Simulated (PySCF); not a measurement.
# Te⁻: the SCF solver's settings

The same problem is solved with other solver options, one edit a run.

The runs use PySCF 2.14.0; each script names its method and basis.

5 further runs of the same task are left out: 1 for a known fault of the program, 4 that didn't finish.

## 1. The atom

Te⁻: 1 atom, charge -1, spin multiplicity 2.

## 2. The base run

Contents of input.py:

```python
from pyscf import gto, scf, mcscf

mol = gto.M(
    atom='Te 0 0 0',
    basis='cc-pvtz-dk',
    charge=-1,
    spin=1,
    verbose=4,
)
mf = scf.ROHF(mol)
mf = mf.sfx2c1e()
mf.kernel()
mc = mcscf.CASCI(mf, 8, 9)
mc.kernel()
mc.analyze()
mf.dip_moment()
print('orbital energies (hartree):', mf.mo_energy[..., max(0, mol.nelec[1]-3):mol.nelec[0]+3].round(4))
```

Launch:

```bash
python input.py
```

The log of this run is left out.

Base result: E(SCF) = -6790.898602 Eh, 8 cycles, E(CAS) − E(SCF) = -0.00955 Eh.

## 3. Second-order solver on

Variant 1 changes second-order solver: off → on.

input.py, as its differences from that of step 2:

```diff
@@ -11,2 +11,3 @@
 mf = mf.sfx2c1e()
+mf = mf.newton()
 mf.kernel()
```

Launch:

```bash
python input.py
```

Standard output:

```text
PySCF version 2.14.0

[INPUT] verbose = 4
[INPUT] num. atoms = 1
[INPUT] num. electrons = 53
[INPUT] charge = -1
[INPUT] spin (= nelec alpha-beta = 2S) = 1
[INPUT] symmetry False subgroup None
[INPUT] Mole.unit = angstrom
[INPUT] Symbol           X                Y                Z      unit          X                Y                Z       unit  Magmom
[INPUT]  1 Te     0.000000000000   0.000000000000   0.000000000000 AA    0.000000000000   0.000000000000   0.000000000000 Bohr   0.0

nuclear repulsion = 0
number of shells = 4
number of NR pGTOs = 168
number of NR cGTOs = 52
basis = cc-pvtz-dk
ecp = {}

******** <class 'pyscf.soscf.newton_ah.SecondOrdersfX2C1eROHF'> ********
method = SecondOrdersfX2C1eROHF
initial guess = minao
damping factor = 0
level_shift factor = 0
DIIS = <class 'pyscf.scf.diis.CDIIS'>
diis_start_cycle = 1
diis_space = 8
diis_damp = 0
SCF conv_tol = 1e-09
SCF conv_tol_grad = None
SCF max_cycles = 50
direct_scf = True
direct_scf_tol = 1e-13
num. doubly occ = 26  num. singly occ = 1

******** <class 'pyscf.x2c.sfx2c1e.SpinFreeX2CHelper'> ********
approx = 1e
xuncontract = 1
******** <class 'pyscf.x2c.sfx2c1e.sfX2C1eROHF'> Newton solver flags ********
SCF tol = 1e-09
conv_tol_grad = None
max. SCF cycles = 50
direct_scf = True
direct_scf_tol = 1e-13
max_cycle_inner = 12
max_stepsize = 0.05
ah_start_tol = 1e+09
ah_level_shift = 0
ah_conv_tol = 1e-12
ah_lindep = 1e-14
ah_start_cycle = 1
ah_max_cycle = 40
ah_grad_trust_region = 2.5
kf_interval = 4
kf_trust_region = 5
canonicalization = True
Set conv_tol_grad to 3.16228e-05
  HOMO = -0.242298003042319  LUMO = 0.245305776050064  gap/eV = 13.26837
Initial guess E= -6790.88256358641  |g|= 0.173384
macro= 0  E= -6790.89860135293  delta_E= -0.0160378  |g|= 0.00856763  3 KF 9 JK
macro= 1  E= -6790.89860183658  delta_E= -4.83648e-07  |g|= 6.66434e-05  2 KF 7 JK
macro= 2  E= -6790.89860183658  delta_E= 0  |g|= 2.49336e-06  1 KF 2 JK
Canonicalize SCF orbitals
macro X = 3  E=-6790.89860183658  |g|= 2.49336e-06  total 7 KF 22 JK
converged SCF energy = -6790.89860183658

******** <class 'pyscf.mcscf.casci.CASCI'> ********
CAS (5e+4e, 8o), ncore = 22, nvir = 22
natorb = False
canonicalization = True
sorting_mo_energy = False
******** <class 'pyscf.fci.direct_spin1.FCISolver'> ********
max. cycles = 200
conv_tol = 1e-08
davidson only = False
linear dependence = 1e-12
level shift = 0.001
max iter space = 12
nroots = 1
pspace_size = 400
spin = None
Density matrix diagonal elements [1.99998732 1.99462716 1.98962727 1.99880607 0.99806304 0.00550398
 0.00399509 0.00939007]
CASCI converged
CASCI E = -6790.90816589733  E(CI) = -18.3817186506849  S^2 = 0.7500000
Natural occ [1.99999041 1.99881711 1.99462717 1.9897278  0.99814712 0.00927851
 0.00550087 0.00391101]
Natural orbital (expansion on meta-Lowdin AOs) in CAS space
               #1        #2        #3        #4        #5
0 Te 1s          0.00000   0.00000  -0.00000  -0.00000  -0.00000
0 Te 2s         -0.00000  -0.00000   0.00003  -0.00000   0.00000
0 Te 3s          0.00000   0.00000  -0.00005  -0.00000   0.00000
0 Te 4s          0.00000   0.00000  -0.00002  -0.00000  -0.00000
0 Te 5s         -0.02390   0.00000   0.99875  -0.00000  -0.00000
0 Te 6s          0.00087  -0.00000  -0.04108   0.00000  -0.00000
0 Te 7s         -0.00028  -0.00000   0.01384   0.00000   0.00000
0 Te 2px        -0.00000   0.00000  -0.00000   0.00000   0.00000
0 Te 2py        -0.00000   0.00000   0.00000  -0.00000  -0.00000
0 Te 2pz        -0.00000   0.00000   0.00000  -0.00000   0.00000
0 Te 3px        -0.00000  -0.00001   0.00000  -0.00001  -0.00000
0 Te 3py         0.00000  -0.00001   0.00000   0.00000   0.00001
0 Te 3pz         0.00000  -0.00001  -0.00000   0.00001  -0.00000
0 Te 4px        -0.00000   0.00055   0.00000   0.00055   0.00015
0 Te 4py         0.00000   0.00027   0.00000  -0.00002  -0.00064
0 Te 4pz         0.00000   0.00052  -0.00000  -0.00058   0.00017
0 Te 5px         0.00000   0.68515   0.00000   0.68573  -0.22568
0 Te 5py        -0.00000   0.33511   0.00000  -0.02693   0.93869
0 Te 5pz        -0.00000   0.63982  -0.00000  -0.72022  -0.24997
0 Te 6px         0.00000  -0.06398  -0.00000  -0.06899   0.01575
0 Te 6py        -0.00000  -0.03128   0.00000   0.00271  -0.06553
0 Te 6pz        -0.00000  -0.05970  -0.00000   0.07246   0.01745
0 Te 7px         0.00000   0.00952   0.00000   0.01101  -0.00113
0 Te 7py        -0.00000   0.00465   0.00000  -0.00043   0.00470
0 Te 7pz        -0.00000   0.00887  -0.00000  -0.01156  -0.00125
0 Te 3dxy       -0.00000  -0.00000   0.00000   0.00000   0.00000
0 Te 3dyz       -0.00001  -0.00000   0.00000   0.00000  -0.00000
0 Te 3dz^2      -0.00001  -0.00000   0.00000  -0.00000  -0.00000
0 Te 3dxz       -0.00002  -0.00000  -0.00000  -0.00000   0.00000
0 Te 3dx2-y2     0.00001  -0.00000   0.00001   0.00000  -0.00000
0 Te 4dxy        0.10512   0.00000   0.00164   0.00000  -0.00000
0 Te 4dyz        0.30286   0.00000   0.00628  -0.00000  -0.00000
0 Te 4dz^2       0.33140   0.00000   0.00697  -0.00000  -0.00000
0 Te 4dxz        0.83576   0.00000   0.02023  -0.00000   0.00000
0 Te 4dx2-y2    -0.29719   0.00000  -0.00882  -0.00000  -0.00000
0 Te 5dxy       -0.00027   0.00000   0.00183  -0.00000  -0.00000
0 Te 5dyz       -0.00070   0.00000   0.00201   0.00000   0.00000
0 Te 5dz^2      -0.00076  -0.00000   0.00200  -0.00000   0.00000
0 Te 5dxz       -0.00179   0.00000  -0.00053   0.00000   0.00000
0 Te 5dx2-y2     0.00055   0.00000   0.00361   0.00000   0.00000
0 Te 6dxy       -0.00022   0.00000   0.00148  -0.00000  -0.00000
0 Te 6dyz       -0.00058   0.00000   0.00163   0.00000   0.00000
0 Te 6dz^2      -0.00063  -0.00000   0.00162  -0.00000   0.00000
0 Te 6dxz       -0.00147  -0.00000  -0.00043   0.00000  -0.00000
0 Te 6dx2-y2     0.00045  -0.00000   0.00292  -0.00000   0.00000
0 Te 4f-3        0.00000  -0.00471  -0.00000  -0.00221  -0.01299
0 Te 4f-2        0.00000  -0.00375   0.00000  -0.00013   0.00493
0 Te 4f-1        0.00000  -0.00370   0.00000   0.00363  -0.00943
0 Te 4f+0       -0.00000  -0.00228   0.00000   0.00256   0.00803
0 Te 4f+1       -0.00000  -0.00023  -0.00000  -0.00186   0.00227
0 Te 4f+2       -0.00000  -0.00200   0.00000   0.00445   0.00966
0 Te 4f+3        0.00000  -0.00353   0.00000  -0.00478   0.01112
               #6        #7        #8
0 Te 1s          0.00000   0.00001   0.00000
0 Te 2s         -0.00000  -0.00001   0.00000
0 Te 3s          0.00000  -0.00001  -0.00000
0 Te 4s          0.00000  -0.00018  -0.00000
0 Te 5s          0.00000   0.04294  -0.00000
0 Te 6s          0.00000   0.91141   0.00000
0 Te 7s         -0.00000  -0.40812  -0.00000
0 Te 2px        -0.00000   0.00000   0.00000
0 Te 2py         0.00000  -0.00000  -0.00000
0 Te 2pz         0.00000   0.00000   0.00000
0 Te 3px         0.00001  -0.00000  -0.00000
0 Te 3py        -0.00000  -0.00000   0.00001
0 Te 3pz        -0.00001  -0.00000  -0.00000
0 Te 4px        -0.00029   0.00000   0.00010
0 Te 4py         0.00001   0.00000  -0.00044
0 Te 4pz         0.00030  -0.00000   0.00012
0 Te 5px        -0.06921   0.00000  -0.01535
0 Te 5py         0.00271   0.00000   0.06384
0 Te 5pz         0.07267  -0.00000  -0.01700
0 Te 6px        -0.65648   0.00000  -0.21595
0 Te 6py         0.02586  -0.00000   0.89822
0 Te 6pz         0.68980  -0.00000  -0.23919
0 Te 7px         0.19783  -0.00000   0.06584
0 Te 7py        -0.00779   0.00000  -0.27386
0 Te 7pz        -0.20787   0.00000   0.07293
0 Te 3dxy       -0.00000  -0.00000   0.00000
0 Te 3dyz        0.00000  -0.00000   0.00000
0 Te 3dz^2       0.00000  -0.00000   0.00000
0 Te 3dxz       -0.00000   0.00000  -0.00000
0 Te 3dx2-y2    -0.00000  -0.00000   0.00000
0 Te 4dxy       -0.00000  -0.00085  -0.00000
0 Te 4dyz       -0.00000  -0.00092   0.00000
0 Te 4dz^2      -0.00000  -0.00091  -0.00000
0 Te 4dxz        0.00000   0.00033   0.00000
0 Te 4dx2-y2     0.00000  -0.00174   0.00000
0 Te 5dxy        0.00000   0.00729  -0.00000
0 Te 5dyz       -0.00000   0.00807   0.00000
0 Te 5dz^2       0.00000   0.00802   0.00000
0 Te 5dxz       -0.00000  -0.00194   0.00000
0 Te 5dx2-y2    -0.00000   0.01428   0.00000
0 Te 6dxy        0.00000   0.00850  -0.00000
0 Te 6dyz       -0.00000   0.00942   0.00000
0 Te 6dz^2       0.00000   0.00935   0.00000
0 Te 6dxz       -0.00000  -0.00226   0.00000
0 Te 6dx2-y2    -0.00000   0.01666   0.00000
0 Te 4f-3        0.00204   0.00000  -0.00558
0 Te 4f-2        0.00012  -0.00000   0.00212
0 Te 4f-1       -0.00336   0.00000  -0.00405
0 Te 4f+0       -0.00237   0.00000   0.00345
0 Te 4f+1        0.00172   0.00000   0.00097
0 Te 4f+2       -0.00412   0.00000   0.00415
0 Te 4f+3        0.00442  -0.00000   0.00478
<mo_coeff-mcscf|mo_coeff-hf>  1      1        1.00000000
<mo_coeff-mcscf|mo_coeff-hf>  2      2        1.00000000
<mo_coeff-mcscf|mo_coeff-hf>  3      3        1.00000000
<mo_coeff-mcscf|mo_coeff-hf>  4      5        0.99975335
<mo_coeff-mcscf|mo_coeff-hf>  5      4        0.99975335
<mo_coeff-mcscf|mo_coeff-hf>  6      6        1.00000000
<mo_coeff-mcscf|mo_coeff-hf>  7      7        1.00000000
<mo_coeff-mcscf|mo_coeff-hf>  8      9        0.95162331
<mo_coeff-mcscf|mo_coeff-hf>  9      8        0.95162331
<mo_coeff-mcscf|mo_coeff-hf>  10     10       0.99995198
<mo_coeff-mcscf|mo_coeff-hf>  11     12       0.97920157
<mo_coeff-mcscf|mo_coeff-hf>  12     11       0.97920157
<mo_coeff-mcscf|mo_coeff-hf>  13     13       0.94598311
<mo_coeff-mcscf|mo_coeff-hf>  14     14       0.94594909
<mo_coeff-mcscf|mo_coeff-hf>  15     15       1.00000000
<mo_coeff-mcscf|mo_coeff-hf>  16     16       1.00000000
<mo_coeff-mcscf|mo_coeff-hf>  17     17       0.81814668
<mo_coeff-mcscf|mo_coeff-hf>  17     18      -0.57500957
<mo_coeff-mcscf|mo_coeff-hf>  18     17       0.57500957
<mo_coeff-mcscf|mo_coeff-hf>  18     18       0.81814668
<mo_coeff-mcscf|mo_coeff-hf>  19     19       0.99998581
<mo_coeff-mcscf|mo_coeff-hf>  20     20       0.78699849
<mo_coeff-mcscf|mo_coeff-hf>  20     21      -0.61695492
<mo_coeff-mcscf|mo_coeff-hf>  21     20       0.61695492
<mo_coeff-mcscf|mo_coeff-hf>  21     21       0.78699849
<mo_coeff-mcscf|mo_coeff-hf>  22     22       0.99998581
<mo_coeff-mcscf|mo_coeff-hf>  23     23       1.00000000
<mo_coeff-mcscf|mo_coeff-hf>  24     24       1.00000000
<mo_coeff-mcscf|mo_coeff-hf>  25     25       1.00000000
<mo_coeff-mcscf|mo_coeff-hf>  26     26       1.00000000
<mo_coeff-mcscf|mo_coeff-hf>  27     27       1.00000000
<mo_coeff-mcscf|mo_coeff-hf>  28     28       1.00000000
<mo_coeff-mcscf|mo_coeff-hf>  29     29       1.00000000
<mo_coeff-mcscf|mo_coeff-hf>  30     30       1.00000000
<mo_coeff-mcscf|mo_coeff-hf>  31     31       0.99999927
<mo_coeff-mcscf|mo_coeff-hf>  32     32       0.99999833
<mo_coeff-mcscf|mo_coeff-hf>  33     33       0.97440161
<mo_coeff-mcscf|mo_coeff-hf>  34     34       0.97440170
<mo_coeff-mcscf|mo_coeff-hf>  35     35      -0.70246596
<mo_coeff-mcscf|mo_coeff-hf>  35     36       0.71171611
<mo_coeff-mcscf|mo_coeff-hf>  36     35       0.71171596
<mo_coeff-mcscf|mo_coeff-hf>  36     36       0.70246511
<mo_coeff-mcscf|mo_coeff-hf>  37     37       0.99992926
<mo_coeff-mcscf|mo_coeff-hf>  38     38      -0.49112768
<mo_coeff-mcscf|mo_coeff-hf>  38     39       0.87108241
<mo_coeff-mcscf|mo_coeff-hf>  39     38       0.87108234
<mo_coeff-mcscf|mo_coeff-hf>  39     39       0.49112764
<mo_coeff-mcscf|mo_coeff-hf>  40     40       0.54688998
<mo_coeff-mcscf|mo_coeff-hf>  40     41       0.83720449
<mo_coeff-mcscf|mo_coeff-hf>  41     40       0.83714521
<mo_coeff-mcscf|mo_coeff-hf>  41     41      -0.54685136
<mo_coeff-mcscf|mo_coeff-hf>  42     42       0.76737741
<mo_coeff-mcscf|mo_coeff-hf>  42     43       0.64118864
<mo_coeff-mcscf|mo_coeff-hf>  43     42      -0.64118858
<mo_coeff-mcscf|mo_coeff-hf>  43     43       0.76737734
<mo_coeff-mcscf|mo_coeff-hf>  44     44       0.99998697
<mo_coeff-mcscf|mo_coeff-hf>  45     45       0.89991941
<mo_coeff-mcscf|mo_coeff-hf>  45     46      -0.43605453
<mo_coeff-mcscf|mo_coeff-hf>  46     45       0.43605448
<mo_coeff-mcscf|mo_coeff-hf>  46     46       0.89991931
<mo_coeff-mcscf|mo_coeff-hf>  47     47      -0.64705016
<mo_coeff-mcscf|mo_coeff-hf>  47     48       0.76244609
<mo_coeff-mcscf|mo_coeff-hf>  48     47       0.76243494
<mo_coeff-mcscf|mo_coeff-hf>  48     48       0.64704509
<mo_coeff-mcscf|mo_coeff-hf>  49     49       1.00000000
<mo_coeff-mcscf|mo_coeff-hf>  50     50       0.84716514
<mo_coeff-mcscf|mo_coeff-hf>  50     51      -0.53132967
<mo_coeff-mcscf|mo_coeff-hf>  51     50       0.53132929
<mo_coeff-mcscf|mo_coeff-hf>  51     51       0.84716452
<mo_coeff-mcscf|mo_coeff-hf>  52     52       0.99999998
** Largest CI components **
  [alpha occ-orbitals] [beta occ-orbitals]            CI coefficient
  [0 1 2 3 4]          [0 1 2 3]                       0.994912255383
 ** Mulliken pop on meta-lowdin orthogonal AOs  **
 ** Mulliken pop  **
pop of  0 Te 1s           2.00000
pop of  0 Te 2s           2.00000
pop of  0 Te 3s           2.00000
pop of  0 Te 4s           2.00000
pop of  0 Te 5s           1.99081
pop of  0 Te 6s           0.00795
pop of  0 Te 7s           0.00130
pop of  0 Te 2px          2.00000
pop of  0 Te 2py          2.00000
pop of  0 Te 2pz          2.00000
pop of  0 Te 3px          2.00000
pop of  0 Te 3py          2.00000
pop of  0 Te 3pz          2.00000
pop of  0 Te 4px          2.00000
pop of  0 Te 4py          2.00000
pop of  0 Te 4pz          2.00000
pop of  0 Te 5px          1.92481
pop of  0 Te 5py          1.10543
pop of  0 Te 5pz          1.91276
pop of  0 Te 6px          0.02208
pop of  0 Te 6py          0.00942
pop of  0 Te 6pz          0.02252
pop of  0 Te 7px          0.00080
pop of  0 Te 7py          0.00036
pop of  0 Te 7pz          0.00085
pop of  0 Te 3dxy         2.00000
pop of  0 Te 3dyz         2.00000
pop of  0 Te 3dz^2        2.00000
pop of  0 Te 3dxz         2.00000
pop of  0 Te 3dx2-y2      2.00000
pop of  0 Te 4dxy         1.99999
pop of  0 Te 4dyz         1.99999
pop of  0 Te 4dz^2        1.99998
pop of  0 Te 4dxz         1.99998
pop of  0 Te 4dx2-y2      1.99998
pop of  0 Te 5dxy         0.00001
pop of  0 Te 5dyz         0.00001
pop of  0 Te 5dz^2        0.00002
pop of  0 Te 5dxz         0.00001
pop of  0 Te 5dx2-y2      0.00003
pop of  0 Te 6dxy         0.00001
pop of  0 Te 6dyz         0.00001
pop of  0 Te 6dz^2        0.00001
pop of  0 Te 6dxz         0.00001
pop of  0 Te 6dx2-y2      0.00002
pop of  0 Te 4f-3         0.00022
pop of  0 Te 4f-2         0.00005
pop of  0 Te 4f-1         0.00014
pop of  0 Te 4f+0         0.00009
pop of  0 Te 4f+1         0.00001
pop of  0 Te 4f+2         0.00014
pop of  0 Te 4f+3         0.00019
 ** Mulliken atomic charges  **
charge of    0Te =     -1.00000
Mulliken spin population analysis on meta-Lowdin AOs:
 ** Mulliken pop on meta-lowdin orthogonal AOs  **
 ** Mulliken pop  **
pop of  0 Te 1s           0.00000
pop of  0 Te 2s           0.00000
pop of  0 Te 3s          -0.00000
pop of  0 Te 4s          -0.00000
pop of  0 Te 5s           0.00014
pop of  0 Te 6s           0.00001
pop of  0 Te 7s          -0.00001
pop of  0 Te 2px          0.00000
pop of  0 Te 2py          0.00000
pop of  0 Te 2pz          0.00000
pop of  0 Te 3px          0.00000
pop of  0 Te 3py          0.00000
pop of  0 Te 3pz          0.00000
pop of  0 Te 4px          0.00000
pop of  0 Te 4py          0.00000
pop of  0 Te 4pz          0.00000
pop of  0 Te 5px          0.05274
pop of  0 Te 5py          0.87747
pop of  0 Te 5pz          0.06446
pop of  0 Te 6px         -0.00121
pop of  0 Te 6py          0.00700
pop of  0 Te 6pz         -0.00129
pop of  0 Te 7px         -0.00007
pop of  0 Te 7py          0.00027
pop of  0 Te 7pz         -0.00007
pop of  0 Te 3dxy         0.00000
pop of  0 Te 3dyz         0.00000
pop of  0 Te 3dz^2        0.00000
pop of  0 Te 3dxz         0.00000
pop of  0 Te 3dx2-y2      0.00000
pop of  0 Te 4dxy        -0.00000
pop of  0 Te 4dyz        -0.00000
pop of  0 Te 4dz^2       -0.00000
pop of  0 Te 4dxz        -0.00000
pop of  0 Te 4dx2-y2      0.00000
pop of  0 Te 5dxy        -0.00000
pop of  0 Te 5dyz        -0.00000
pop of  0 Te 5dz^2       -0.00000
pop of  0 Te 5dxz        -0.00000
pop of  0 Te 5dx2-y2     -0.00000
pop of  0 Te 6dxy        -0.00000
pop of  0 Te 6dyz        -0.00000
pop of  0 Te 6dz^2       -0.00000
pop of  0 Te 6dxz        -0.00000
pop of  0 Te 6dx2-y2     -0.00000
pop of  0 Te 4f-3         0.00017
pop of  0 Te 4f-2         0.00002
pop of  0 Te 4f-1         0.00009
pop of  0 Te 4f+0         0.00006
pop of  0 Te 4f+1         0.00001
pop of  0 Te 4f+2         0.00009
pop of  0 Te 4f+3         0.00012
 ** Mulliken atomic charges  **
charge of    0Te =     51.00000
spop of 0 Te 1s         0.00000
spop of 0 Te 2s         0.00000
spop of 0 Te 3s        -0.00000
spop of 0 Te 4s        -0.00000
spop of 0 Te 5s         0.00014
spop of 0 Te 6s         0.00001
spop of 0 Te 7s        -0.00001
spop of 0 Te 2px        0.00000
spop of 0 Te 2py        0.00000
spop of 0 Te 2pz        0.00000
spop of 0 Te 3px        0.00000
spop of 0 Te 3py        0.00000
spop of 0 Te 3pz        0.00000
spop of 0 Te 4px        0.00000
spop of 0 Te 4py        0.00000
spop of 0 Te 4pz        0.00000
spop of 0 Te 5px        0.05274
spop of 0 Te 5py        0.87747
spop of 0 Te 5pz        0.06446
spop of 0 Te 6px       -0.00121
spop of 0 Te 6py        0.00700
spop of 0 Te 6pz       -0.00129
spop of 0 Te 7px       -0.00007
spop of 0 Te 7py        0.00027
spop of 0 Te 7pz       -0.00007
spop of 0 Te 3dxy       0.00000
spop of 0 Te 3dyz       0.00000
spop of 0 Te 3dz^2      0.00000
spop of 0 Te 3dxz       0.00000
spop of 0 Te 3dx2-y2    0.00000
spop of 0 Te 4dxy      -0.00000
spop of 0 Te 4dyz      -0.00000
spop of 0 Te 4dz^2     -0.00000
spop of 0 Te 4dxz      -0.00000
spop of 0 Te 4dx2-y2    0.00000
spop of 0 Te 5dxy      -0.00000
spop of 0 Te 5dyz      -0.00000
spop of 0 Te 5dz^2     -0.00000
spop of 0 Te 5dxz      -0.00000
spop of 0 Te 5dx2-y2   -0.00000
spop of 0 Te 6dxy      -0.00000
spop of 0 Te 6dyz      -0.00000
spop of 0 Te 6dz^2     -0.00000
spop of 0 Te 6dxz      -0.00000
spop of 0 Te 6dx2-y2   -0.00000
spop of 0 Te 4f-3       0.00017
spop of 0 Te 4f-2       0.00002
spop of 0 Te 4f-1       0.00009
spop of 0 Te 4f+0       0.00006
spop of 0 Te 4f+1       0.00001
spop of 0 Te 4f+2       0.00009
spop of 0 Te 4f+3       0.00012
Mulliken atomic spins:
spin of  0Te =      1.00000
Dipole moment(X, Y, Z, Debye): -0.00000, -0.00000,  0.00000
orbital energies (hartree): [-0.4846 -0.0711 -0.0711  0.0535  0.465   0.5218  0.5313]
```

Run time: 3.9 s. Hardware: 1 thread, shared host.

Result: E(SCF) = -6790.898602 Eh (no change), 3 macro-iterations, E(CAS) − E(SCF) = -0.00956 Eh.

Natural occupations of the active orbitals: 2.00, 2.00, 1.99, 1.99, 1.00, 0.01, 0.01, 0.00. All lie within 0.1 of a whole number.

(Continued in part 2 of 4.)
